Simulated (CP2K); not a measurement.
# GFN1-xTB run of C2H7NSi (SMILES C=N[SiH2]C)

Aim: the vertical singlet–triplet gap of C2H7NSi at GFN1-xTB, from 2 runs. 

Program for the calculation: CP2K 2026.2.

3 further runs of the same task are left out: 1 that didn't finish, 2 set aside as unsound or not needed. Runs told in other sessions of the task aren't counted.

**1. The structure to begin with**

C2H7NSi: 11 atoms, total charge 0, spin state singlet. SMILES: `C=N[SiH2]C`. The coordinates come from a PBE0-D4/def2-TZVP relaxation. This is one conformer, not always the lowest.

Bond lengths: C1–N2 1.257 Å, N2–Si3 1.747 Å, Si3–C4 1.862 Å, C1–H5 1.097 Å, C1–H6 1.103 Å, Si3–H7 1.497 Å, Si3–H8 1.486 Å, C4–H9 1.092 Å, C4–H10 1.093 Å, C4–H11 1.092 Å. Some angles: C1–N2–Si3 124.0°, N2–Si3–C4 108.8°, N2–C1–H5 120.4°, N2–C1–H6 124.2°, N2–Si3–H7 110.9°, N2–Si3–H8 106.9°, C4–Si3–H7 110.6°, C4–Si3–H8 110.8°, Si3–C4–H9 110.4°, Si3–C4–H10 110.6°.

**2. A single-point energy at GFN1-xTB**

job.inp

```
&GLOBAL
    PROJECT_NAME job
    RUN_TYPE ENERGY
    PRINT_LEVEL MEDIUM
&END GLOBAL

&FORCE_EVAL
    METHOD QS
    &DFT
        &QS
            METHOD XTB
            EPS_DEFAULT 1.0E-10
            &XTB
                GFN_TYPE 1
                CHECK_ATOMIC_CHARGES F
            &END XTB
        &END QS
        &POISSON
            PERIODIC NONE
            POISSON_SOLVER ANALYTIC
        &END POISSON
        &SCF
            SCF_GUESS ATOMIC
            EPS_SCF 1.0E-06
            MAX_SCF 100
            ADDED_MOS 2
            &DIAGONALIZATION
                ALGORITHM STANDARD
            &END DIAGONALIZATION
            &MIXING
                METHOD BROYDEN_MIXING
                ALPHA 0.2
                NBUFFER 8
            &END MIXING
        &END SCF
        &PRINT
            &MOMENTS
                PERIODIC F
                REFERENCE COM
                MAX_MOMENT 1
            &END MOMENTS
            &MO ON
                ENERGIES T
                OCCUPATION_NUMBERS T
                NDIGITS 6
                &EACH
                    QS_SCF 0
                &END EACH
                ADD_LAST NUMERIC
            &END MO
            &HIRSHFELD OFF
            &END HIRSHFELD
        &END PRINT
    &END DFT
    &SUBSYS
        &CELL
            ABC 13.6 15.3 13.5
            PERIODIC NONE
        &END CELL
        &COORD
            C      5.852050     9.320700     7.174700
            N      5.865750     8.295100     6.448400
            Si     6.236050     6.690700     7.032200
            C      7.683850     6.022500     6.071600
            H      5.617550    10.302500     6.745300
            H      6.064950     9.317100     8.256700
            H      6.540150     6.711900     8.498200
            H      5.024850     5.858800     6.808200
            H      7.464750     6.023300     5.001800
            H      7.908050     4.997500     6.376900
            H      8.575150     6.631300     6.239300
        &END COORD
    &END SUBSYS
&END FORCE_EVAL
```

Command:

```
$ OMP_NUM_THREADS=1 cp2k.psmp -i job.inp > job.out 2>&1
```

Log:

```text
CP2K| version string:                                       CP2K version 2026.2
[...]
 GLOBAL| Method name                                                        CP2K
[...]
 GLOBAL| Run type                                                         ENERGY
[...]
                             - Atoms:                                         11
[...]
                             - Spherical basis functions:                     35
[...]
 Number of electrons:                                                         24
[...]
     1 NoMix/Diag. 0.20E+00    0.0     1.17962029       -12.9251733541 -1.29E+01
[...]
    31 Broy./Diag. 0.20E+00    0.0     0.00000032       -13.0320787162 -3.50E-07
  *** SCF run converged in    31 steps ***
[...]
 TB_DIPOLE| Moment [Debye]          0.54149155       0.40449224       0.58137725
 TB_DIPOLE| Derivative [a.u.]       0.00000000       0.00000000       0.00000000
[...]
 ENERGY| Total FORCE_EVAL ( QS ) energy [hartree]            -13.032078716206586
[...]
```

Wall time 1.1 s (1 thread of AMD EPYC 7B13 (Zen 3), shared host); peak memory 0.26 GiB.

**3. The triplet at the same level**

qs.inp

```
&GLOBAL
    PROJECT_NAME qs
    RUN_TYPE ENERGY
    PRINT_LEVEL MEDIUM
&END

&FORCE_EVAL
    METHOD QUICKSTEP
    &DFT
        CHARGE 0
        MULTIPLICITY 3
        UNRESTRICTED_KOHN_SHAM T
        &QS
            METHOD XTB
            EPS_DEFAULT 1.0E-10
            &XTB
                GFN_TYPE 1
                CHECK_ATOMIC_CHARGES F
            &END
        &END
        &POISSON
            PERIODIC NONE
            POISSON_SOLVER ANALYTIC
        &END
        &SCF
            SCF_GUESS ATOMIC
            EPS_SCF 1.0E-06
            MAX_SCF 100
            ADDED_MOS 2
            &DIAGONALIZATION
                ALGORITHM STANDARD
            &END
            &MIXING
                METHOD BROYDEN_MIXING
                ALPHA 0.2
                NBUFFER 8
            &END
        &END
        &PRINT
            &MOMENTS
                PERIODIC F
                REFERENCE COM
                MAX_MOMENT 1
            &END
            &MO ON
                ENERGIES T
                OCCUPATION_NUMBERS T
                NDIGITS 6
                &EACH
                    QS_SCF 0
                &END
                ADD_LAST NUMERIC
            &END
            &HIRSHFELD OFF
            &END
        &END
    &END
    &SUBSYS
        &CELL
            ABC [angstrom] 13.6 15.3 13.5
            PERIODIC NONE
        &END
        &COORD
            C      5.852050     9.320700     7.174700
            N      5.865750     8.295100     6.448400
            Si     6.236050     6.690700     7.032200
            C      7.683850     6.022500     6.071600
            H      5.617550    10.302500     6.745300
            H      6.064950     9.317100     8.256700
            H      6.540150     6.711900     8.498200
            H      5.024850     5.858800     6.808200
            H      7.464750     6.023300     5.001800
            H      7.908050     4.997500     6.376900
            H      8.575150     6.631300     6.239300
        &END
    &END
&END
```

Command:

```
$ OMP_NUM_THREADS=1 cp2k.psmp -i qs.inp > qs.out 2>&1
```

Log:

```text
CP2K| version string:                                       CP2K version 2026.2
[...]
 GLOBAL| Method name                                                        CP2K
[...]
 GLOBAL| Run type                                                         ENERGY
[...]
                             - Atoms:                                         11
[...]
                             - Spherical basis functions:                     35
[...]
 Number of electrons:                                                         13
[...]
     1 NoMix/Diag. 0.20E+00    0.0     0.32628853       -12.8544173502 -1.29E+01
[...]
    40 Broy./Diag. 0.20E+00    0.0     0.00000048       -12.9084115401  1.12E-06
  *** SCF run converged in    40 steps ***
[...]
 TB_DIPOLE| Moment [Debye]          0.54742474      -0.10686596       0.51721977
 TB_DIPOLE| Derivative [a.u.]       0.00000000       0.00000000       0.00000000
[...]
 ENERGY| Total FORCE_EVAL ( QS ) energy [hartree]            -12.908411540078955
[...]
```

It took 1.2 s on 1 thread of AMD EPYC 7B13 (Zen 3), shared host; peak memory 0.26 GiB.

**4. Outcome**

Level: GFN1-xTB.

| quantity | value |
| --- | --- |
| singlet: total energy | -13.03208 Eh |
| singlet: dipole moment (from atomic charges alone) | 0.89 D |
| singlet: HOMO energy | -10.86 eV |
| singlet: LUMO energy | -7.78 eV |
| singlet: HOMO–LUMO gap | 3.08 eV |
| singlet: dispersion energy | -8.70 kJ/mol |
| triplet: total energy | -12.90841 Eh |
| triplet: dipole moment (from atomic charges alone) | 0.76 D |
| triplet: HOMO energy (highest over α and β) | -7.22 eV |
| triplet: dispersion energy | -8.70 kJ/mol |
| vertical energy of the triplet above the singlet | 3.365 eV |

What this shows: The method runs without spin polarisation, so open shells lack the exchange term that lowers high spin: such gaps come out too high and can have the wrong sign. At this shape the triplet lies 3.37 eV (325 kJ/mol) above the singlet. The dipole (singlet) comes from point charges on the atoms alone, without atomic dipoles, so it is partial. The dipole (triplet) comes from point charges on the atoms alone, without atomic dipoles, so it is partial.
